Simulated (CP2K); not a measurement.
# ScF3 (SMILES [F][Sc]([F])[F]): BLYP-D3(BJ)/DZVP-MOLOPT-SR-GTH (core potential)

What is the vertical singlet–triplet gap of ScF3 at BLYP-D3(BJ)/DZVP-MOLOPT-SR-GTH (core potential)? 

Program for the calculation: CP2K 2026.2.

2 further runs of the same task are left out: 1 that didn't finish, 1 set aside as unsound or not needed.

## (1) The structure to begin with

ScF3: 4 atoms, total charge 0, spin state singlet. SMILES: `[F][Sc]([F])[F]`. The coordinates come from a PBE0-D4/def2-TZVP relaxation.

Bond lengths: F1–Sc2 1.838 Å, Sc2–F3 1.838 Å, Sc2–F4 1.838 Å. Angles: F1–Sc2–F3 120.0°, F1–Sc2–F4 120.0°, F3–Sc2–F4 120.0°.

## (2) The energy at BLYP-D3(BJ)/DZVP-MOLOPT-SR-GTH (core potential)

gas.inp

```
&GLOBAL
  PROJECT gas
  RUN_TYPE ENERGY
  PRINT_LEVEL MEDIUM
&END

&FORCE_EVAL
  METHOD QS
  &DFT
    BASIS_SET_FILE_NAME BASIS_MOLOPT
    POTENTIAL_FILE_NAME GTH_POTENTIALS
    CHARGE 0
    MULTIPLICITY 1
    &QS
      METHOD GPW
      EPS_DEFAULT 1.0E-10
    &END
    &MGRID
      CUTOFF 400
      REL_CUTOFF 50
      NGRIDS 4
    &END
    &POISSON
      PERIODIC NONE
      POISSON_SOLVER MULTIPOLE
    &END
    &SCF
      SCF_GUESS ATOMIC
      EPS_SCF 1.0E-06
      MAX_SCF 50
      &OT ON
        MINIMIZER DIIS
        PRECONDITIONER FULL_ALL
      &END
      &OUTER_SCF
        EPS_SCF 1.0E-06
        MAX_SCF 8
      &END
    &END
    &XC
      &XC_FUNCTIONAL BLYP
      &END
      &VDW_POTENTIAL
        POTENTIAL_TYPE PAIR_POTENTIAL
        &PAIR_POTENTIAL
          TYPE DFTD3(BJ)
          PARAMETER_FILE_NAME dftd3.dat
          REFERENCE_FUNCTIONAL BLYP
          R_CUTOFF 15
        &END
      &END
    &END
    &PRINT
      &MOMENTS
        PERIODIC F
        REFERENCE COM
        MAX_MOMENT 1
      &END
      &MO_CUBES
        NLUMO 1
        NHOMO -1
        WRITE_CUBE F
      &END
      &HIRSHFELD OFF
      &END
    &END
  &END
  &SUBSYS
    &CELL
      ABC [angstrom] 8.5 10.1 9.6
      PERIODIC NONE
    &END
    &COORD
      SCALED T
      F    0.58915882   0.55081683   0.63523438
      Sc   0.48925294   0.51696535   0.46926562
      F    0.46771176   0.34561881   0.40780729
      F    0.41084118   0.65438119   0.36476562
    &END
    &KIND F
      BASIS_SET DZVP-MOLOPT-SR-GTH-q7
      POTENTIAL GTH-BLYP-q7
    &END
    &KIND Sc
      BASIS_SET DZVP-MOLOPT-SR-GTH-q11
      POTENTIAL GTH-BLYP-q11
    &END
  &END
&END
```

Started as:

```sh
$ OMP_NUM_THREADS=1 cp2k.psmp -i gas.inp > gas.out 2>&1
```

Output (excerpt; [...] marks lines left out):

```text
CP2K| version string:                                       CP2K version 2026.2
[...]
 GLOBAL| Method name                                                        CP2K
[...]
 GLOBAL| Run type                                                         ENERGY
[...]
 DFT| Spin restricted Kohn-Sham (RKS) calculation                            RKS
 DFT| Multiplicity                                                             1
[...]
 DFT| Charge                                                                   0
[...]
 FUNCTIONAL| BECKE88:
 FUNCTIONAL| LYP:
[...]
 QS| Method:                                                                 GPW
[...]
 QS| Density cutoff [a.u.]:                                                200.0
[...]
 QS| Relative density cutoff [a.u.]:                                        25.0
[...]
                             - Atoms:                                          4
[...]
                             - Spherical basis functions:                     65
[...]
 Number of electrons:                                                         32
[...]
     1 OT DIIS     0.15E+00    0.7     0.21534554      -117.4515493463 -1.17E+02
[...]
    16 OT DIIS     0.15E+00    0.7     0.00000052      -119.5796925422 -1.02E-10
  *** SCF run converged in    16 steps ***
[...]
  Overlap energy of the core charge distribution:               0.00000000000007
  Self energy of the core charge distribution:               -284.48987669792331
  Core Hamiltonian energy:                                     76.46846630284195
  Hartree energy:                                             108.62505272727074
  Exchange-correlation energy:                                -20.17989149935010
  Dispersion energy:                                           -0.00344337505111
  Total energy:                                              -119.57969254221179
[...]
                     Mulliken Population Analysis
 #  Atom  Element  Kind  Atomic population                           Net charge
       1     F        1          7.436769                             -0.436769
       2     Sc       2          9.690932                              1.309068
       3     F        1          7.435790                             -0.435790
       4     F        1          7.436509                             -0.436509
 # Total charge                             32.000000                 -0.000000
[...]
  Dipole moment [Debye]
    X=  0.1019179E-01 Y=  0.4536928E-02 Z= -0.1295818E-02  Total=      0.0112310
[...]
 HOMO - LUMO gap [eV] :    5.483251
 ENERGY| Total FORCE_EVAL ( QS ) energy [hartree]           -119.579692542211788
[...]
```

Wall time 48 s (1 thread of Arm Neoverse V2, shared host); peak memory 0.71 GiB.

## (3) The triplet, same level

gas.inp

```
&GLOBAL
 PROJECT gas
 RUN_TYPE ENERGY
 PRINT_LEVEL MEDIUM
&END GLOBAL

&FORCE_EVAL
 METHOD Quickstep
 &DFT
  BASIS_SET_FILE_NAME BASIS_MOLOPT
  POTENTIAL_FILE_NAME GTH_POTENTIALS
  MULTIPLICITY 3
  LSD T
  ! Quickstep
  &QS
   METHOD GPW
   EPS_DEFAULT 1.0E-10
  &END QS
  &MGRID
   CUTOFF 400
   REL_CUTOFF 50
   NGRIDS 4
  &END MGRID
  ! isolated system
  &POISSON
   PERIODIC NONE
   POISSON_SOLVER MULTIPOLE
  &END POISSON
  &SCF
   SCF_GUESS ATOMIC
   EPS_SCF 1.0E-06
   MAX_SCF 40
   &OT
    MINIMIZER CG
    PRECONDITIONER FULL_SINGLE_INVERSE
    LINESEARCH 3PNT
   &END OT
   &OUTER_SCF
    EPS_SCF 1.0E-06
    MAX_SCF 10
   &END OUTER_SCF
  &END SCF
  &XC
   &XC_FUNCTIONAL BLYP
   &END XC_FUNCTIONAL
   &VDW_POTENTIAL
    POTENTIAL_TYPE PAIR_POTENTIAL
    &PAIR_POTENTIAL
     TYPE DFTD3(BJ)
     PARAMETER_FILE_NAME dftd3.dat
     REFERENCE_FUNCTIONAL BLYP
     R_CUTOFF 15
    &END PAIR_POTENTIAL
   &END VDW_POTENTIAL
  &END XC
  &PRINT
   &MOMENTS
    PERIODIC F
    REFERENCE COM
    MAX_MOMENT 1
   &END MOMENTS
   &MO_CUBES
    NLUMO 3
    NHOMO -1
    WRITE_CUBE F
   &END MO_CUBES
   &HIRSHFELD OFF
   &END HIRSHFELD
  &END PRINT
 &END DFT
 &SUBSYS
  &CELL
   ABC 8.5 10.1 9.6
   PERIODIC NONE
  &END CELL
  &COORD
   F      0.863200     0.327000     1.588200
   Sc     0.014000    -0.014900    -0.005100
   F     -0.169100    -1.745500    -0.595100
   F     -0.652500     1.373000    -1.008300
  &END COORD
  &TOPOLOGY
   &CENTER_COORDINATES
   &END CENTER_COORDINATES
  &END TOPOLOGY
  &KIND F
   BASIS_SET DZVP-MOLOPT-SR-GTH-q7
   POTENTIAL GTH-BLYP-q7
  &END KIND
  &KIND Sc
   BASIS_SET DZVP-MOLOPT-SR-GTH-q11
   POTENTIAL GTH-BLYP-q11
  &END KIND
 &END SUBSYS
&END FORCE_EVAL
```

Started as:

```sh
$ OMP_NUM_THREADS=1 cp2k.psmp gas.inp > gas.out
```

Output (excerpt; [...] marks lines left out):

```text
CP2K| version string:                                       CP2K version 2026.2
[...]
 GLOBAL| Method name                                                        CP2K
[...]
 GLOBAL| Run type                                                         ENERGY
[...]
 DFT| Spin unrestricted (spin-polarized) Kohn-Sham calculation               UKS
 DFT| Multiplicity                                                             3
[...]
 DFT| Charge                                                                   0
[...]
 FUNCTIONAL| BECKE88:
 FUNCTIONAL| LYP:
[...]
 QS| Method:                                                                 GPW
[...]
 QS| Density cutoff [a.u.]:                                                200.0
[...]
 QS| Relative density cutoff [a.u.]:                                        25.0
[...]
                             - Atoms:                                          4
[...]
                             - Spherical basis functions:                     65
[...]
 Number of electrons:                                                         17
[...]
     1 OT CG       0.64E-01    1.3     0.09790769      -117.0471773965 -1.17E+02
[...]
    33 OT CG       0.54E-01    1.4     0.00000093      -119.3607474227 -8.19E-11
  *** SCF run converged in    33 steps ***
[...]
  Overlap energy of the core charge distribution:               0.00000000000007
  Self energy of the core charge distribution:               -284.48987669792331
  Core Hamiltonian energy:                                     76.64894796943362
  Hartree energy:                                             108.58196086689222
  Exchange-correlation energy:                                -20.09833618597641
  Dispersion energy:                                           -0.00344337507990
  Total energy:                                              -119.36074742265373
[...]
  Dipole moment [Debye]
    X=  0.3677239E-01 Y=  0.4674543E-01 Z=  0.2930232E-01  Total=      0.0663021
[...]
 HOMO - LUMO gap [eV] :    0.116366
 ENERGY| Total FORCE_EVAL ( QS ) energy [hartree]           -119.360747422653731
[...]
```

It took 11 min on 1 thread of Arm Neoverse V2, shared host; peak memory 0.91 GiB.

## (4) Results

Level: BLYP-D3(BJ)/DZVP-MOLOPT-SR-GTH (core potential).

```
                                        quantity          value
                           singlet: total energy  -119.57969 Eh
                          singlet: dipole moment         0.01 D
                            singlet: HOMO energy       -9.10 eV
                            singlet: LUMO energy       -3.61 eV
                          singlet: HOMO–LUMO gap        5.48 eV
                      singlet: dispersion energy   -9.04 kJ/mol
                           triplet: total energy  -119.36075 Eh
                          triplet: dipole moment         0.07 D
     triplet: HOMO energy (highest over α and β)       -3.38 eV
                      triplet: dispersion energy   -9.04 kJ/mol
                                   triplet: ⟨S²⟩          2.003
vertical energy of the triplet above the singlet       5.958 eV
```

What this shows: At this shape the triplet lies 5.96 eV (575 kJ/mol) above the singlet.
